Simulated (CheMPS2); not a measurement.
# DMRG/STO-3G run of SnH2F (SMILES [F][SnH2]), part 2 of 2

CheMPS2 1.8.12. Earlier steps stand in the parts before.

## 3. The quartet: the energy at DMRG/STO-3G

Contents of prepare.py:

```python
from pyscf import ao2mo, cc, dft, gto, mcscf, mp, scf
from pyscf.tools import fcidump

geom = """
F     -2.93398878    -0.35904796     1.21074753
Sn     0.05347925    -0.45769167    -0.88495874
H      2.23762470    -1.99252723     0.99040546
H      0.74776463     2.69512740    -1.35436671
"""
mol = gto.M(
    atom=geom,
    basis="sto-3g",
    unit="bohr",
    charge=0,
    spin=3,
    verbose=3,
    max_memory=2000,
)
print("nao = %d" % (mol.nao))
mf = scf.ROHF(mol)
mf.conv_tol = 1e-10
mf.max_cycle = 200
mf.kernel()
if not mf.converged:
    mf = mf.newton().run(mf.mo_coeff, mf.mo_occ)
print(f"SCF energy = {mf.e_tot:.10f}")
# MP2, CCSD and CCSD(T) with the same frozen core
ref = scf.UHF(mol).run(mf.make_rdm1(), conv_tol=1e-10)
pt = mp.MP2(ref, frozen=19).run()
mycc = cc.CCSD(ref, frozen=19)
mycc.max_cycle = 150
mycc.kernel()
print(f"E(MP2) = {pt.e_tot:.10f}")
if mycc.converged:
    print(f"E(CCSD) = {mycc.e_tot:.10f}")
    print(f"E(CCSD(T)) = {mycc.e_tot + mycc.ccsd_t():.10f}")
# a few density functionals on the same geometry and basis
ks = dft.UKS(mol, xc="revpbe").set(conv_tol=1e-9, verbose=3).run(mf.make_rdm1())
if ks.converged:
    print("E(revPBE) = %.8f" % (ks.e_tot))
ks = dft.UKS(mol, xc="tpss").set(conv_tol=1e-9, verbose=3).run(mf.make_rdm1())
if ks.converged:
    print(f"E(TPSS) = {ks.e_tot:.8f}")
ks = dft.UKS(mol, xc="blyp").set(conv_tol=1e-9, verbose=3).run(mf.make_rdm1())
if ks.converged:
    print("E(BLYP) = %.8f" % (ks.e_tot))
ks = dft.UKS(mol, xc="hse06").set(conv_tol=1e-9, verbose=3).run(mf.make_rdm1())
if ks.converged:
    print(f"E(HSE06) = {ks.e_tot:.8f}")
# CCSD natural orbitals
occ_no, mo = mcscf.addons.make_natural_orbitals(cc.CCSD(mf.to_uhf(), frozen=19).run())
mf.mo_coeff = mo
# write the integrals of the correlated orbitals
cas = mcscf.CASCI(mf, 15, 23)
h1, ecore = cas.get_h1eff()
fcidump.from_integrals("FCIDUMP", h1, cas.get_h2eff(), 15, 23, nuc=ecore, ms=3)
# exact diagonalisation in the same space
ci = mcscf.CASCI(mf, 15, (13, 10))
ci.fix_spin_(ss=3.75)
ci.fcisolver.conv_tol = 1e-10
ci.fcisolver.max_cycle = 200
ci.kernel()
print(f"E(FCI) = {ci.e_tot:.10f}")
```

Contents of chemps2.input:

```
FCIDUMP = FCIDUMP
GROUP = 0
MULTIPLICITY = 4
NELECTRONS = 23
IRREP = 0
EXCITATION = 0
SWEEP_STATES = 75, 112, 150, 150
SWEEP_ENERGY_CONV = 1e-04, 1e-04, 1e-04, 1e-06
SWEEP_MAX_SWEEPS = 3, 2, 3, 6
SWEEP_NOISE_PREFAC = 0.05, 0.05, 0.005, 0.0
SWEEP_DVDSON_RTOL = 3e-05, 3e-05, 3e-05, 3e-06
NOCC = 0
NACT = 15
NVIR = 0
MOLCAS_FIEDLER = TRUE
PRINT_CORR = TRUE
TMP_FOLDER = .
```

Run with:

```sh
$ python prepare.py && chemps2 --file=chemps2.input
```

Log:

```text
$ python prepare.py
nao = 34
converged SCF energy = -6062.22189353192
SCF energy = -6062.2218935319
converged SCF energy = -6062.22338047863  <S^2> = 3.7608414  2S+1 = 4.005417
E(UMP2) = -6062.2470834388  E_corr = -0.0237029601728107
E(SCS-UMP2) = -6062.25116985989  E_corr = -0.0277893812653557
E(UCCSD) = -6062.262831622699  E_corr = -0.03945114407088781
E(MP2) = -6062.2470834388
E(CCSD) = -6062.2628316227
UCCSD(T) correction = -0.000308267811785621
E(CCSD(T)) = -6062.2631398905

WARN: HOMO 0.125242972020533 >= LUMO -0.139116354735151

WARN: HOMO 0.231232699754203 >= LUMO 0.154414559866654

WARN: HOMO 0.173746363795071 >= LUMO 0.0215718822869559

WARN: HOMO 0.177297886940547 >= LUMO -0.0182907271535203

WARN: HOMO 0.1694175145398 >= LUMO -0.0592835742393541

WARN: HOMO 0.144823519889868 >= LUMO -0.117476816034308

WARN: HOMO 0.141391428675989 >= LUMO -0.132659617943479

WARN: HOMO 0.141012194318752 >= LUMO -0.136123774720876

WARN: HOMO 0.141161971783397 >= LUMO -0.136394487358796

WARN: HOMO 0.141163553145451 >= LUMO -0.136168198781368

WARN: HOMO 0.141223616469147 >= LUMO -0.136098610282076

WARN: HOMO 0.141230315336224 >= LUMO -0.136092404698819

WARN: HOMO 0.141231622693959 >= LUMO -0.136090455546186

WARN: HOMO 0.141235243419631 >= LUMO -0.13608216517628

converged SCF energy = -6064.22398135674  <S^2> = 3.7502717  2S+1 = 4.0001359
E(revPBE) = -6064.22398136

WARN: HOMO 0.120859325561926 >= LUMO -0.144143598147112

WARN: HOMO 0.18524728102621 >= LUMO 0.118356050618354

WARN: HOMO 0.174096256219373 >= LUMO -0.0381429694028447

WARN: HOMO 0.149268022907346 >= LUMO -0.0943103225167221

WARN: HOMO 0.133690164303907 >= LUMO -0.132070362957094

WARN: HOMO 0.134292602494147 >= LUMO -0.136894895108737

WARN: HOMO 0.134078756644802 >= LUMO -0.136564020262863

WARN: HOMO 0.1342991709884 >= LUMO -0.136456565562489

WARN: HOMO 0.134350526898353 >= LUMO -0.136333981154658

WARN: HOMO 0.134360669127986 >= LUMO -0.136294197429229

WARN: HOMO 0.134358806137938 >= LUMO -0.136298219188505

WARN: HOMO 0.134358325419427 >= LUMO -0.136299032291425

WARN: HOMO 0.134356769871591 >= LUMO -0.136302687293284

converged SCF energy = -6064.33876484622  <S^2> = 3.7502169  2S+1 = 4.0001084
E(TPSS) = -6064.33876485

WARN: HOMO 0.134343490862008 >= LUMO -0.137028903933766

WARN: HOMO 0.243510069892558 >= LUMO 0.155746359997822

WARN: HOMO 0.176880490573356 >= LUMO 0.0292933777531048

WARN: HOMO 0.182174767424524 >= LUMO -0.0118995346894192

WARN: HOMO 0.180128746840313 >= LUMO -0.0436586447170546

WARN: HOMO 0.157245720893375 >= LUMO -0.107953803851749

WARN: HOMO 0.148332072708135 >= LUMO -0.125335863010919

WARN: HOMO 0.149803280896035 >= LUMO -0.130545411442039

WARN: HOMO 0.149139945174604 >= LUMO -0.132820976750609

WARN: HOMO 0.149268409459217 >= LUMO -0.132829379899663

WARN: HOMO 0.149249749287715 >= LUMO -0.132824769052119

WARN: HOMO 0.149262489905705 >= LUMO -0.132809201497576

WARN: HOMO 0.14926569736859 >= LUMO -0.132802579130236

WARN: HOMO 0.149266027563614 >= LUMO -0.132801929899102

WARN: HOMO 0.149270276526687 >= LUMO -0.132791873242443

converged SCF energy = -6064.4180568657  <S^2> = 3.7503043  2S+1 = 4.0001522
E(BLYP) = -6064.41805687

WARN: HOMO 0.0937904428523266 >= LUMO -0.10989926889018

WARN: HOMO 0.112413009142065 >= LUMO -0.0861077227894648

WARN: HOMO 0.101805089121842 >= LUMO -0.11081863262504

WARN: HOMO 0.102525748708649 >= LUMO -0.107679371203474

WARN: HOMO 0.103569623612061 >= LUMO -0.106712991310846

WARN: HOMO 0.103667213246878 >= LUMO -0.106572081933982

WARN: HOMO 0.103657492381487 >= LUMO -0.106573201770499

WARN: HOMO 0.103658479145838 >= LUMO -0.106570824464389

WARN: HOMO 0.10365822669261 >= LUMO -0.106571367002973

converged SCF energy = -6064.16686569873  <S^2> = 3.7503594  2S+1 = 4.0001797
E(HSE06) = -6064.16686570
E(UCCSD) = -6062.262860329116  E_corr = -0.04096679719815568
CASCI E = -6062.26342581609  E(CI) = -131.285498330072  S^2 = 3.7500000
E(FCI) = -6062.2634258161

$ chemps2 --file=chemps2.input

Running chemps2 version 1.8.12 () with the following options:

   FCIDUMP            = FCIDUMP
   GROUP              = c1
   MULTIPLICITY       = 4
   NELECTRONS         = 23
   IRREP              = A
   EXCITATION         = 0
   SWEEP_STATES       = [ 75 ; 112 ; 150 ; 150 ]
   SWEEP_ENERGY_CONV  = [ 0.0001 ; 0.0001 ; 0.0001 ; 1e-06 ]
   SWEEP_MAX_SWEEPS   = [ 3 ; 2 ; 3 ; 6 ]
   SWEEP_NOISE_PREFAC = [ 0.05 ; 0.05 ; 0.005 ; 0 ]
   SWEEP_DVDSON_RTOL  = [ 3e-05 ; 3e-05 ; 3e-05 ; 3e-06 ]
   NOCC               = [ 0 ]
   NACT               = [ 15 ]
   NVIR               = [ 0 ]
   MOLCAS_2RDM        =
   MOLCAS_3RDM        =
   MOLCAS_F4RDM       =
   MOLCAS_FOCK        =
   MOLCAS_FIEDLER     = TRUE
   MOLCAS_MPS         = FALSE
   MOLCAS_STATE_AVG   = FALSE
   PRINT_CORR         = TRUE
   TMP_FOLDER         = .

CheMPS2::Hamiltonian : Reading FCIDUMP file FCIDUMP
CheMPS2::Hamiltonian : Finished reading FCIDUMP file FCIDUMP
   EdmistonRuedenberg::FiedlerGlobal : Cost function at start = 82.3174926761721
   EdmistonRuedenberg::FiedlerGlobal : Cost function at end   = 41.7915923108529
   EdmistonRuedenberg::FiedlerGlobal : Reordering = [ 9, 8, 13, 14, 11, 12, 7, 10, 6, 3, 4, 5, 1, 0, 2 ].

   CheMPS2: a spin-adapted implementation of DMRG for ab initio quantum chemistry

[... 29 lines left out ...]
***     Minimum energy           = -6062.26147435554
***     Maximum discarded weight = 0
[... 30 lines left out ...]
***     Minimum energy           = -6062.26230637317
***     Maximum discarded weight = 4.5325917383669e-08
[... 6 lines left out ...]
***     Minimum energy           = -6062.26340102751
***     Maximum discarded weight = 2.54754744318467e-06
[... 5 lines left out ...]
***     Minimum energy           = -6062.26341237738
***     Maximum discarded weight = 2.56962559099579e-06
[... 6 lines left out ...]
***     Minimum energy           = -6062.26341841635
***     Maximum discarded weight = 2.59159763117946e-06
[... 5 lines left out ...]
***     Minimum energy           = -6062.263418429
***     Maximum discarded weight = 2.59270948811324e-06
[... 7 lines left out ...]
***     Maximum discarded weight during the last sweep     = 2.59270948811324e-06
[... 5 lines left out ...]
***     Minimum energy           = -6062.26342109707
***     Maximum discarded weight = 4.65084073690039e-07
[... 5 lines left out ...]
***     Minimum energy           = -6062.26342229918
***     Maximum discarded weight = 5.68395749241607e-07
[... 7 lines left out ...]
***     Maximum discarded weight during the last sweep     = 5.68395749241607e-07
[... 5 lines left out ...]
***     Minimum energy           = -6062.26342421037
***     Maximum discarded weight = 1.03236324359415e-07
[... 5 lines left out ...]
***     Minimum energy           = -6062.26342444742
***     Maximum discarded weight = 1.16495387134652e-07
[... 7 lines left out ...]
***     Maximum discarded weight during the last sweep     = 1.16495387134652e-07
[... 5 lines left out ...]
***     Minimum energy           = -6062.26342490334
***     Maximum discarded weight = 1.29891036633751e-07
[... 5 lines left out ...]
***     Minimum energy           = -6062.26342491994
***     Maximum discarded weight = 1.30763885218992e-07
[... 6 lines left out ...]
***     Minimum energy encountered during the last sweep   = -6062.26342491994
***     Maximum discarded weight during the last sweep     = 1.30763885218992e-07
******************************************************************
********************************************
***  2-RDM and Correlations calculation  ***
********************************************
   N(N-1)                     = 506
   Double trace of DMRG 2-RDM = 506
   Econst + 0.5 * trace(2DM-A * Ham) = -6062.26342455337
   NOON of irrep A = [ 1.9999630427219 , 1.99994802513824 , 1.99993288139598 , 1.99983303685139 , 1.99979961831951 , 1.99957293342447 , 1.99868011125634 , 1.99704878364389 , 1.96825115137079 , 1.95691602049651 , 1.00503939931233 , 1.00280268786757 , 1.00020986684857 , 0.0404318110388144 , 0.0315706303136812 ].
   Single-orbital entropies (Hamiltonian index order is used!) = [ 0.000414963130945958 , 0.000580333490767154 , 0.00073705740177146 , 0.00161753969613867 , 0.00201657873275165 , 0.00394922279600088 , 0.0110437568814216 , 0.0220650360628232 , 0.147820223895487 , 0.179227001039849 , 0.729113075082752 , 0.750752157133966 , 0.73669212297588 , 0.171863902621868 , 0.145858856055359 ].
   Idistance(0) = 1.54823520584653
   Idistance(1) = 3.26219756894791
   Idistance(2) = 9.08800014224145
***************************************************
***  Timing information 2-RDM and Correlations  ***
***************************************************
***     Elapsed wall time        = 0.605564 seconds
***************************************************
--------------------------------------------------------
Spin correlation function = 4 * ( < S_i^z S_j^z > - < S_i^z > * < S_j^z > )
Hamiltonian index order is used!

   Columns 1 to 8

    0.000031    0.000001   -0.000002   -0.000000   -0.000001    0.000000   -0.000000   -0.000000
    0.000001    0.000046   -0.000002   -0.000000   -0.000002   -0.000000    0.000000   -0.000001
   -0.000002   -0.000002    0.000061    0.000000    0.000001   -0.000001    0.000000    0.000003
[... 11 lines of this table left out ...]
   -0.000002   -0.000002   -0.000010    0.000020    0.000009   -0.000016    0.000010    0.000066

   Columns 9 to 15

   -0.000004    0.000001    0.000004   -0.000001   -0.000003   -0.000006   -0.000002
   -0.000004    0.000002    0.000007    0.000003    0.000001   -0.000012   -0.000002
   -0.000003    0.000000    0.000003   -0.000005    0.000006   -0.000002   -0.000010
[... 11 lines of this table left out ...]
   -0.000222    0.001721    0.001844    0.000392    0.000059   -0.011669    0.019265

--------------------------------------------------------
Spin-flip correlation function = < S_i^+ S_j^- > + < S_i^- S_j^+ >
Hamiltonian index order is used!

   Columns 1 to 8

    0.000031    0.000001   -0.000002   -0.000000   -0.000001    0.000000   -0.000000   -0.000000
    0.000001    0.000046   -0.000002   -0.000000   -0.000002   -0.000000    0.000000   -0.000001
   -0.000002   -0.000002    0.000061    0.000000    0.000001   -0.000001    0.000000    0.000003
[... 11 lines of this table left out ...]
   -0.000002   -0.000002   -0.000010    0.000020    0.000009   -0.000016    0.000010    0.000066

   Columns 9 to 15

   -0.000004    0.000001    0.000004   -0.000001   -0.000003   -0.000006   -0.000002
   -0.000004    0.000002    0.000007    0.000003    0.000001   -0.000012   -0.000002
   -0.000003    0.000000    0.000003   -0.000005    0.000006   -0.000002   -0.000010
[... 11 lines of this table left out ...]
   -0.000222    0.001721    0.001844    0.000392    0.000059   -0.011669    0.019265

--------------------------------------------------------
Density correlation function = < n_i n_j > - < n_i > * < n_j >
Hamiltonian index order is used!

   Columns 1 to 8

    0.000043    0.000005    0.000002    0.000000    0.000001    0.000004    0.000000    0.000001
    0.000005    0.000058    0.000004    0.000001    0.000003    0.000003    0.000001    0.000001
    0.000002    0.000004    0.000073    0.000001    0.000004    0.000003    0.000002    0.000010
[... 11 lines of this table left out ...]
   -0.000014   -0.000014   -0.000053   -0.000137   -0.000101   -0.000285   -0.000073   -0.000629

   Columns 9 to 15

    0.000006    0.000004   -0.000000   -0.000007   -0.000010   -0.000033   -0.000014
    0.000014    0.000006   -0.000002   -0.000020   -0.000016   -0.000043   -0.000014
    0.000010    0.000003   -0.000015   -0.000015   -0.000017   -0.000013   -0.000053
[... 11 lines of this table left out ...]
   -0.017702   -0.036218    0.000655    0.000068   -0.000622    0.012245    0.042882

--------------------------------------------------------
Singlet diradical correlation function = < d_i,up d_j,down > + < d_i,down d_j,up > - < d_i,up > * < d_j,down > - < d_i,down > * < d_j,up >
Hamiltonian index order is used!

   Columns 1 to 8

   -0.000000    0.000002    0.000002    0.000000    0.000001    0.000002    0.000000    0.000000
    0.000002   -0.000000    0.000003    0.000000    0.000003    0.000002    0.000000    0.000001
    0.000002    0.000003   -0.000000    0.000000    0.000002    0.000002    0.000001    0.000004
[... 11 lines of this table left out ...]
    0.000006    0.000007    0.000025    0.000038    0.000035    0.000112    0.000023    0.000178

   Columns 9 to 15

    0.000005    0.000002   -0.000002   -0.000003   -0.000004    0.000011    0.000006
    0.000009    0.000002   -0.000005   -0.000013   -0.000013    0.000017    0.000007
    0.000007    0.000002   -0.000009   -0.000006   -0.000014    0.000007    0.000025
[... 11 lines of this table left out ...]
    0.006215    0.007627   -0.001676   -0.002089   -0.000888    0.011775   -0.000186

--------------------------------------------------------
Two-orbital mutual information = 0.5 * ( s1(i) + s1(j) - s2(i,j) ) * ( 1 - delta(i,j) )
Hamiltonian index order is used!

   Columns 1 to 8

    0           0.000019    0.000008    0.000001    0.000004    0.000009    0.000001    0.000001
    0.000019    0           0.000012    0.000001    0.000010    0.000007    0.000001    0.000007
    0.000008    0.000012    0           0.000002    0.000013    0.000010    0.000002    0.000019
[... 11 lines of this table left out ...]
    0.000015    0.000013    0.000091    0.000200    0.000126    0.000432    0.000032    0.000439

   Columns 9 to 15

    0.000017    0.000007    0.000001    0.000013    0.000022    0.000048    0.000015
    0.000023    0.000008    0.000002    0.000042    0.000054    0.000060    0.000013
    0.000013    0.000009    0.000022    0.000025    0.000039    0.000011    0.000091
[... 11 lines of this table left out ...]
    0.027554    0.060178    0.002634    0.004842    0.001788    0.030537    0

--------------------------------------------------------
```

It took 35 s on 1 thread of Intel Xeon 6975P-C (Granite Rapids), shared host; peak memory 0.23 GiB.

## 4. Outcome

The summary covers parts 1 to 2.

Level: DMRG/STO-3G, 19 core orbitals frozen.

| quantity | value |
| --- | --- |
| run 1, DMRG/STO-3G: total energy | -6062.52129 Eh |
| quartet: total energy | -6062.26342 Eh |
| vertical energy of the quartet above the doublet | 7.017 eV |

What this shows: At this shape the quartet lies 7.02 eV (677 kJ/mol) above the doublet. In a minimal basis such a difference can be off by several eV, whatever the method. Relativity is left out (run 1, DMRG/STO-3G) although the molecule holds a heavy atom. Relativity is left out (quartet) although the molecule holds a heavy atom.
